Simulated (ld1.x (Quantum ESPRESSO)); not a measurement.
**Pseudopotential generation for rhodium: ultrasoft, PBE**

Aim: build the potential from the settings below, then test how well it stands in for the atom: other configurations, scattering, ghost states and the plane-wave cutoff that it needs.

Method: ld1.x (Quantum ESPRESSO) 7.5, PBE, scalar-relativistic.

### Step 1. The design

Typed settings, in words:

```json
{
  "element": "rhodium (Rh, Z = 45)",
  "type": "ultrasoft",
  "frozen core": "[Ar] 3d10",
  "valence charge": "17",
  "reference configuration": "4s2 4p6 4d8 5s1 5p0",
  "partial waves": "4s (bound): rcut 1.35, rcutus 1.45 bohr; 5s (bound): rcut 1.35, rcutus 1.45 bohr; 4p (bound): rcut 1.75, rcutus 2.25 bohr; 5p (bound, empty): rcut 1.75, rcutus 2.25 bohr; 4d (bound): rcut 1.85, rcutus 2.40 bohr; 4d channel at 0.35 Ry: rcut 1.85, rcutus 2.40 bohr",
  "local potential": "all-electron potential smoothed inside 1.90 bohr (lloc = -1)",
  "core correction": "a·sin(br)/r model core inside 1.20 bohr",
  "augmentation charge": "PSQ, inside the norm-conserving radii"
}
```

The outer shells as boxes (Hund's rule for the drawing; the calculation is spin-unpolarised):

```
[Ar] core
3d [↑↓][↑↓][↑↓][↑↓][↑↓]
4s [↑↓]
4p [↑↓][↑↓][↑↓]
4d [↑↓][↑↓][↑↓][↑ ][↑ ]
5s [↑ ]
5p [  ][  ][  ]
```

### Step 2. Generation

Contents of Rh.in:

```
 &input
   title='Rh', zed=45., rel=1, dft='PBE', iswitch=3,
   config='[Kr] 4d8 5s1 5p0',
   nld=3, rlderiv=2.60, eminld=-8.0, emaxld=5.0, deld=0.04
 /
 &inputp
   pseudotype=3, tm=.true., lloc=-1, rcloc=1.90,
   nlcc=.true., rcore=1.20,
   which_augfun='PSQ', rmatch_augfun_nc=.true.,
   file_pseudopw='Rh.UPF', file_wfcaegen='ae.wfc', file_wfcncgen='nc.wfc', file_beta='beta', file_chi='chi', file_wfcusgen='us.wfc'
 /
6
4S  1  0   2.00   0.00  1.35  1.45  0.0
5S  2  0   1.00   0.00  1.35  1.45  0.0
4P  2  1   6.00   0.00  1.75  2.25  0.0
5P  3  1   0.00   0.00  1.75  2.25  0.0
4D  3  2   8.00   0.00  1.85  2.40  0.0
4D  3  2   0.00   0.35  1.85  2.40  0.0
 &test
   configts(1)='4s2 4p6 4d8 5s1 5p0'
 /
```

The run is started by

```console
$ ld1.x < Rh.in > Rh.out
```

What the program wrote to Rh.out (without the banner and most projector matrices):

```text
     Program LD1 v.7.5
     --------------------------- All-electron run ----------------------------

     Rh
     scalar relativistic calculation

     atomic number is 45.00
     dft =PBE   lsd =0 sic =0 latt =0  beta=0.20 tr2=1.0E-14
     Exchange-correlation= PBE
                           (   1   4   3   4   0   0   0)
     mesh =1233 r(mesh) =  98.82371 a.u. xmin = -7.00 dx = 0.01250
     1 Ry =  13.60569312 eV, c = 137.03599908

     n l     nl                  e(Ry)          e(Ha)          e(eV)
     1 0     1S 1( 2.00)     -1693.3289      -846.6645    -23038.9134
     2 0     2S 1( 2.00)      -245.4905      -122.7453     -3340.0684
     2 1     2P 1( 6.00)      -220.0045      -110.0023     -2993.3141
     3 0     3S 1( 2.00)       -43.8678       -21.9339      -596.8524
     3 1     3P 1( 6.00)       -35.4892       -17.7446      -482.8551
     4 0     4S 1( 2.00)        -6.0632        -3.0316       -82.4943
     4 1     4P 1( 6.00)        -3.7058        -1.8529       -50.4205
     3 2     3D 1(10.00)       -22.0941       -11.0470      -300.6054
     4 2     4D 1( 8.00)        -0.4366        -0.2183        -5.9401
     5 0     5S 1( 1.00)        -0.3160        -0.1580        -4.3000
     5 1     5P 1( 0.00)        -0.0625        -0.0313        -0.8508

     final scf error:  2.7E-15 reached in  34 iterations

     Etot =   -9568.237170 Ry,   -4784.118585 Ha, -130182.498656 eV

     Ekin =    9909.476171 Ry,    4954.738085 Ha,  134825.291786 eV
     Encl =  -23095.705631 Ry,  -11547.852816 Ha, -314233.083280 eV
     Eh   =    3894.991096 Ry,    1947.495548 Ha,   52994.053563 eV
     Exc  =    -276.998804 Ry,    -138.499402 Ha,   -3768.760725 eV

     normalization and overlap integrals

     s(1S/1S) =  1.000000  <r> =   0.0326  <r2> =    0.0014  r(max) =   0.0211
     s(2S/2S) =  1.000000  <r> =   0.1419  <r2> =    0.0237  r(max) =   0.1201
     s(2P/2P) =  1.000000  <r> =   0.1237  <r2> =    0.0187  r(max) =   0.0959
     s(3S/3S) =  1.000000  <r> =   0.3906  <r2> =    0.1746  r(max) =   0.3520
     s(3P/3P) =  1.000000  <r> =   0.3905  <r2> =    0.1772  r(max) =   0.3433
     s(4S/4S) =  1.000000  <r> =   0.9803  <r2> =    1.0896  r(max) =   0.8766
     s(4P/4P) =  1.000000  <r> =   1.0819  <r2> =    1.3435  r(max) =   0.9449
     s(3D/3D) =  1.000000  <r> =   0.3704  <r2> =    0.1640  r(max) =   0.2918
     s(4D/4D) =  1.000000  <r> =   1.5921  <r2> =    3.1759  r(max) =   1.1398
     s(5S/5S) =  1.000000  <r> =   3.3065  <r2> =   12.7169  r(max) =   2.6336
     s(5P/5P) =  1.000000  <r> =   5.3143  <r2> =   34.1679  r(max) =   3.9288

     ------------------------ End of All-electron run ------------------------

     --------------------- Generating US pseudopotential ---------------------

      Generating local potential from pseudized AE potential:
      Matching radius rcloc =   1.9000

      Local pseudo, rcloc= 1.903 Estimated cut-off energy=     6.98 Ry

      Computing core charge for nlcc:

       r > 1.21 : true rho core
       r < 1.21 : rho core = a sin(br)/r    a=   0.18  b=   2.39

      Integrated core pseudo-charge :   0.10
      Wfc-us  4S rcutus= 1.445  Estimated cut-off energy=    25.69 Ry
      Wfc-us  5S rcutus= 1.445  Estimated cut-off energy=    50.14 Ry
      Wfc-us  4P rcutus= 2.267  Estimated cut-off energy=    17.36 Ry
      Wfc-us  5P rcutus= 2.267  Estimated cut-off energy=    13.21 Ry
      Wfc-us  4D rcutus= 2.383  Estimated cut-off energy=    20.76 Ry
      Wfc-us  4D rcutus= 2.383  Estimated cut-off energy=    34.66 Ry

     Q pseudized with Bessel functions
     Expected ecutrho=     191.4415 due to l1=  0   l2=  2

     ------------------- End of pseudopotential generation -------------------

     [... the all-electron block is printed once more ...]


     Computing logarithmic derivative in   2.58469
     Computing logarithmic derivative in   2.58469
     Computing the partial wave expansion
     R is outside the sphere for l=    0 j= 0.00
     R is outside the sphere for l=    0 j= 0.00
     R is outside the sphere for l=    1 j= 0.00
     R is outside the sphere for l=    1 j= 0.00
     R is outside the sphere for l=    2 j= 0.00
     R is outside the sphere for l=    2 j= 0.00

     ---------------------- Testing the pseudopotential ----------------------

     Rh
     scalar relativistic calculation

     atomic number is 45.00   valence charge is 17.00
     dft =PBE   lsd =0 sic =0 latt =0  beta=0.20 tr2=1.0E-14
     mesh =1233 r(mesh) =  98.82371 xmin = -7.00 dx = 0.01250

     n l     nl             e AE (Ry)        e PS (Ry)    De AE-PS (Ry)
     1 0     4S   1( 2.00)       -6.06322       -6.06317       -0.00005
     2 1     4P   1( 6.00)       -3.70584       -3.70580       -0.00004
     3 2     4D   1( 8.00)       -0.43659       -0.43655       -0.00004
     2 0     5S   1( 1.00)       -0.31604       -0.31603       -0.00001
     3 1     5P   1( 0.00)       -0.06254       -0.06253       -0.00000

     eps = 4.5E-15  iter =  6

     Etot =   -9568.237170 Ry,   -4784.118585 Ha, -130182.498656 eV
     Etotps =  -223.782185 Ry,    -111.891092 Ha,   -3044.711733 eV

     Ekin =      33.229606 Ry,      16.614803 Ha,     452.111821 eV
     Encl =    -447.128836 Ry,    -223.564418 Ha,   -6083.497735 eV
     Ehrt =     192.214688 Ry,      96.107344 Ha,    2615.214061 eV
     Ecxc =     -22.534412 Ry,     -11.267206 Ha,    -306.596297 eV
     (Ecc =      -0.050615 Ry,      -0.025307 Ha,      -0.688651 eV)
     Epseu=      20.436770 Ry,      10.218385 Ha,     278.056417 eV

     ---------------------- End of pseudopotential test ----------------------
```

It took 1.6 s on 1 thread of Neoverse-V2, shared host. (Generation and the later configuration tests together.)

Partial waves on a coarse radial grid (AE all-electron, PS pseudo):

| r (bohr) | 5p AE | 5p PS | 4s AE | 4s PS |
| --- | --- | --- | --- | --- |
| 0.120 | -0.0308 | -0.0004 | 0.3475 | 0.3997 |
| 0.240 | 0.0853 | -0.0014 | -0.5311 | 0.7642 |
| 0.360 | 0.0710 | -0.0027 | -0.5192 | 1.0630 |
| 0.480 | -0.0144 | -0.0036 | 0.0798 | 1.2750 |
| 0.600 | -0.0957 | -0.0034 | 0.6669 | 1.3904 |
| 0.720 | -0.1441 | -0.0011 | 1.0305 | 1.4118 |
| 0.840 | -0.1570 | 0.0040 | 1.1715 | 1.3525 |
| 0.960 | -0.1418 | 0.0126 | 1.1550 | 1.2337 |
| 1.080 | -0.1079 | 0.0254 | 1.0492 | 1.0798 |
| 1.200 | -0.0633 | 0.0426 | 0.9050 | 0.9142 |
| 1.320 | -0.0140 | 0.0640 | 0.7539 | 0.7553 |
| 1.440 | 0.0363 | 0.0895 | 0.6130 | 0.6130 |
| 1.560 | 0.0850 | 0.1184 | 0.4898 | 0.4898 |
| 1.680 | 0.1310 | 0.1498 | 0.3863 | 0.3863 |
| 1.800 | 0.1734 | 0.1826 | 0.3018 | 0.3018 |
| 1.920 | 0.2121 | 0.2156 | 0.2339 | 0.2339 |
| 2.040 | 0.2469 | 0.2479 | 0.1803 | 0.1803 |
| 2.160 | 0.2781 | 0.2782 | 0.1383 | 0.1383 |
| 2.280 | 0.3058 | 0.3058 | 0.1057 | 0.1057 |
| 2.400 | 0.3302 | 0.3302 | 0.0805 | 0.0805 |
| 2.520 | 0.3516 | 0.3516 | 0.0612 | 0.0612 |
| 2.640 | 0.3702 | 0.3702 | 0.0464 | 0.0464 |
| 2.760 | 0.3862 | 0.3862 | 0.0351 | 0.0351 |
| 2.880 | 0.3998 | 0.3998 | 0.0265 | 0.0265 |
| 3.000 | 0.4113 | 0.4113 | 0.0200 | 0.0200 |
| 3.120 | 0.4209 | 0.4209 | 0.0151 | 0.0151 |

(Part 1 of 2 ends here.)
